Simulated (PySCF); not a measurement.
# Mn···Cl-···H3N+: magnetic exchange, part 2 of 2

PySCF 2.14.0. Atoms count from 0.

## (5) Magnetic exchange: HF/x2c-SVPall, X2C in tetrahydrofuran, grid 3

Job settings and geometry (Å):

```
{"job": {"kind": "bs", "xc": "HF", "basis": "x2c-SVPall", "rks": false, "x2c": true, "solvent": "tetrahydrofuran", "grid": 3}, "charge": 0, "high_spin_multiplicity": 7, "spin_sites": [[[0], 5], [[1, 2, 3, 4], 1]]}
Mn    -0.000000    -0.000000    -4.426300
N     -0.000000    -0.000000     1.369700
H     -0.881600    -0.528900     1.369700
H     -0.017200     1.027900     1.369700
H      0.898900    -0.499000     1.369700
Cl    -0.000000    -0.000000    -1.052300
```

Method: HF/x2c-SVPall high-spin and broken-symmetry single points, scalar X2C, IEF-PCM tetrahydrofuran.

The program printed:

```text
high-spin state, multiplicity 7
final grid: 83112 points
cycle   1  E = -1665.1647017494  dE =  6.916e+00  |g| = 2.509e+00  |ddm| = 8.485e+00
cycle   2  E = -1637.5140695319  dE =  2.765e+01  |g| = 4.617e+00  |ddm| = 1.047e+01
cycle   3  E = -1663.1226312994  dE = -2.561e+01  |g| = 3.804e+00  |ddm| = 4.922e+00
cycle   4  E = -1663.9820972742  dE = -8.595e-01  |g| = 3.685e+00  |ddm| = 4.334e-01
cycle   5  E = -1663.7563779539  dE =  2.257e-01  |g| = 3.721e+00  |ddm| = 1.242e-01
cycle   6  E = -1663.5748916848  dE =  1.815e-01  |g| = 3.753e+00  |ddm| = 2.563e-01
cycle   7  E = -1663.8661205010  dE = -2.912e-01  |g| = 3.707e+00  |ddm| = 3.574e-01
cycle   8  E = -1663.6967358259  dE =  1.694e-01  |g| = 3.737e+00  |ddm| = 4.355e-01
cycle   9  E = -1663.7418881519  dE = -4.515e-02  |g| = 3.735e+00  |ddm| = 5.016e-01
cycle  10  E = -1630.0807122650  dE =  3.366e+01  |g| = 6.528e+00  |ddm| = 8.632e+00
[... 5 cycles left out ...]
cycle  16  E = -1674.0980596261  dE = -7.382e-04  |g| = 1.266e-02  |ddm| = 5.675e-02
cycle  17  E = -1674.0983707906  dE = -3.112e-04  |g| = 4.352e-03  |ddm| = 4.546e-02
cycle  18  E = -1674.0984043398  dE = -3.355e-05  |g| = 1.400e-03  |ddm| = 1.617e-02
cycle  19  E = -1674.0984095887  dE = -5.249e-06  |g| = 7.655e-04  |ddm| = 5.438e-03
cycle  20  E = -1674.0984120043  dE = -2.416e-06  |g| = 4.477e-04  |ddm| = 3.723e-03
cycle  21  E = -1674.0984133270  dE = -1.323e-06  |g| = 2.132e-04  |ddm| = 3.558e-03
cycle  22  E = -1674.0984136523  dE = -3.253e-07  |g| = 1.050e-04  |ddm| = 1.894e-03
cycle  23  E = -1674.0984137237  dE = -7.141e-08  |g| = 4.492e-05  |ddm| = 9.667e-04
cycle  24  E = -1674.0984137339  dE = -1.022e-08  |g| = 1.936e-05  |ddm| = 4.032e-04
cycle  25  E = -1674.0984137350  dE = -1.061e-09  |g| = 9.180e-06  |ddm| = 9.461e-05
converged SCF energy = -1674.0984137350

broken-symmetry state, M_S = 2, start: spins of the second site flipped
final grid: 83112 points
cycle   1  E = -1674.0530331319  dE = -1.759e-02  |g| = 4.763e-02  |ddm| = 2.857e-01
cycle   2  E = -1674.0589026437  dE = -5.870e-03  |g| = 3.074e-02  |ddm| = 1.578e-01
cycle   3  E = -1674.0633313136  dE = -4.429e-03  |g| = 1.506e-02  |ddm| = 1.891e-01
cycle   4  E = -1674.0646264299  dE = -1.295e-03  |g| = 1.008e-02  |ddm| = 8.965e-02
cycle   5  E = -1674.0654719697  dE = -8.455e-04  |g| = 9.645e-03  |ddm| = 7.690e-02
cycle   6  E = -1674.0660704060  dE = -5.984e-04  |g| = 9.486e-03  |ddm| = 5.807e-02
cycle   7  E = -1674.0660038056  dE =  6.660e-05  |g| = 9.452e-03  |ddm| = 6.520e-03
cycle   8  E = -1674.0643478431  dE =  1.656e-03  |g| = 1.059e-02  |ddm| = 1.665e-01
cycle   9  E = -1674.0659387426  dE = -1.591e-03  |g| = 1.008e-02  |ddm| = 1.598e-01
cycle  10  E = -1674.0721243912  dE = -6.186e-03  |g| = 1.590e-02  |ddm| = 4.866e-01
[... 15 cycles left out ...]
cycle  26  E = -1674.0638569453  dE =  5.722e-04  |g| = 1.216e-02  |ddm| = 7.168e-02
cycle  27  E = -1674.0644482667  dE = -5.913e-04  |g| = 1.600e-02  |ddm| = 7.464e-02
cycle  28  E = -1674.0670104273  dE = -2.562e-03  |g| = 1.487e-02  |ddm| = 2.590e-01
cycle  29  E = -1674.0671617355  dE = -1.513e-04  |g| = 1.436e-02  |ddm| = 1.698e-02
cycle  30  E = -1674.0676392526  dE = -4.775e-04  |g| = 1.812e-02  |ddm| = 7.814e-02
cycle  31  E = -1674.0641701396  dE =  3.469e-03  |g| = 1.509e-02  |ddm| = 3.655e-01
cycle  32  E = -1674.0647798851  dE = -6.097e-04  |g| = 1.012e-02  |ddm| = 5.895e-02
cycle  33  E = -1674.0674530005  dE = -2.673e-03  |g| = 1.137e-02  |ddm| = 2.576e-01
cycle  34  E = -1674.0489415242  dE =  1.851e-02  |g| = 9.189e-02  |ddm| = 8.493e-01
cycle  35  E = -1674.0595496256  dE = -1.061e-02  |g| = 4.036e-02  |ddm| = 2.773e-01
SCF not converged, last energy = -1674.0595496256
restart with level shift 0.3
final grid: 83112 points
cycle   1  E = -1674.0485575382  dE = -1.312e-02  |g| = 5.795e-02  |ddm| = 1.739e-01
cycle   2  E = -1674.0545297679  dE = -5.972e-03  |g| = 4.150e-02  |ddm| = 1.244e-01
cycle   3  E = -1674.0597217868  dE = -5.192e-03  |g| = 2.549e-02  |ddm| = 1.484e-01
cycle   4  E = -1674.0623758911  dE = -2.654e-03  |g| = 1.545e-02  |ddm| = 1.144e-01
cycle   5  E = -1674.0635843469  dE = -1.208e-03  |g| = 1.088e-02  |ddm| = 7.535e-02
cycle   6  E = -1674.0642566433  dE = -6.723e-04  |g| = 8.854e-03  |ddm| = 5.337e-02
cycle   7  E = -1674.0648622881  dE = -6.056e-04  |g| = 7.849e-03  |ddm| = 5.741e-02
cycle   8  E = -1674.0651965256  dE = -3.342e-04  |g| = 7.436e-03  |ddm| = 3.361e-02
cycle   9  E = -1674.0655180153  dE = -3.215e-04  |g| = 7.370e-03  |ddm| = 3.318e-02
cycle  10  E = -1674.0656236180  dE = -1.056e-04  |g| = 7.906e-03  |ddm| = 1.127e-02
...
cycle  60  E = -1674.0646358374  dE =  2.572e-04  |g| = 1.755e-02  |ddm| = 3.592e-02
cycle  61  E = -1674.0652418285  dE = -6.060e-04  |g| = 8.668e-03  |ddm| = 5.804e-02
cycle  62  E = -1674.0656150486  dE = -3.732e-04  |g| = 7.855e-03  |ddm| = 4.030e-02
cycle  63  E = -1674.0658457414  dE = -2.307e-04  |g| = 8.264e-03  |ddm| = 2.421e-02
cycle  64  E = -1674.0652422257  dE =  6.035e-04  |g| = 1.345e-02  |ddm| = 6.370e-02
cycle  65  E = -1674.0654005707  dE = -1.583e-04  |g| = 9.428e-03  |ddm| = 1.461e-02
cycle  66  E = -1674.0648247284  dE =  5.758e-04  |g| = 1.384e-02  |ddm| = 5.590e-02
cycle  67  E = -1674.0649570023  dE = -1.323e-04  |g| = 9.809e-03  |ddm| = 1.338e-02
cycle  68  E = -1674.0647139416  dE =  2.431e-04  |g| = 1.109e-02  |ddm| = 2.481e-02
cycle  69  E = -1674.0652539432  dE = -5.400e-04  |g| = 7.393e-03  |ddm| = 5.648e-02
cycle  70  E = -1674.0657761978  dE = -5.223e-04  |g| = 7.730e-03  |ddm| = 5.721e-02
SCF not converged, last energy = -1674.0657761978

<S^2> high spin = 12.0036, broken symmetry = 7.0379
E(HS) - E(BS) = -7163.11 cm-1
J_noodleman = 1432.62 cm-1
J_unprojected = 1193.85 cm-1
J_yamaguchi = 1442.51 cm-1
```

It took 14 s on 1 thread of Arm Neoverse N1, shared host; peak memory 0.4 GiB.

Diagnosis: the SCF of the broken-symmetry state did not converge, so J is no result here.

## (6) Magnetic exchange: CASSCF and SC-NEVPT2/LANL2DZ (6,6)

Job settings and geometry (Å):

```
{"job": {"kind": "cas", "basis": "LANL2DZ", "active": "magnetic", "zfs": false, "x2c": false}, "charge": 0, "high_spin_multiplicity": 7, "spin_sites": [[[0], 5], [[1, 2, 3, 4], 1]]}
Mn    -0.000000    -0.000000    -4.426300
N     -0.000000    -0.000000     1.369700
H     -0.881600    -0.528900     1.369700
H     -0.017200     1.027900     1.369700
H      0.898900    -0.499000     1.369700
Cl    -0.000000    -0.000000    -1.052300
```

Level: CASSCF and SC-NEVPT2/LANL2DZ spin states, gas phase.

The program printed:

```text
start orbitals: natural orbitals of the high-spin HF determinant (converged)
active space: 6 electrons in 6 orbitals, 13 closed; orbitals optimised for multiplicities 7 5
macro   0  E = -173.9701083126  dE =  0.000e+00  |g| = 5.576e-02
macro   1  E = -173.9709846542  dE = -8.763e-04  |g| = 2.348e-02
macro   2  E = -173.9715761433  dE = -5.915e-04  |g| = 2.770e-02
macro   3  E = -173.9720166779  dE = -4.405e-04  |g| = 2.768e-02
macro   4  E = -173.9723266698  dE = -3.100e-04  |g| = 1.588e-02
macro   5  E = -173.9723814675  dE = -5.480e-05  |g| = 4.208e-03
macro   6  E = -173.9723880770  dE = -6.609e-06  |g| = 1.873e-03
macro   7  E = -173.9723896804  dE = -1.603e-06  |g| = 1.050e-03
macro   8  E = -173.9723903167  dE = -6.363e-07  |g| = 4.655e-04
macro   9  E = -173.9723904214  dE = -1.047e-07  |g| = 2.287e-04
macro  10  E = -173.9723904497  dE = -2.822e-08  |g| = 9.633e-05
CASSCF converged, mean energy = -173.9723904497
2S+1 = 7  root 0  E(CAS) = -173.96596607  E(NEVPT2) = -174.21320441  occupations 1.000 1.000 1.000 1.000 1.000 1.000
2S+1 = 5  root 0  E(CAS) = -173.97881483  E(NEVPT2) = -174.22899718  occupations 1.507 1.000 1.000 1.000 1.000 0.494
```

Wall time 2 s (1 thread of Arm Neoverse N1, shared host); peak memory 0.4 GiB.

J and the spin gap of this run are not to be taken as properties: the high-spin state holds 5.01 and 0.20 unpaired electrons on sites meant for 5 and 1.

## (7) Outcome

The summary covers parts 1 to 2.

```
         quantity                               value
exchange coupling       no level gives a usable value
             runs  2 failed, 0 ended on unsound input
```

What this shows: Step 2 is set aside for J and the spin gap: the high-spin state holds 5.00 and 0.18 unpaired electrons on sites meant for 5 and 1. Step 3 is set aside for J and the spin gap: the high-spin state holds 5.01 and 0.29 unpaired electrons on sites meant for 5 and 1. Step 6 is set aside for J and the spin gap: the high-spin state holds 5.01 and 0.20 unpaired electrons on sites meant for 5 and 1.
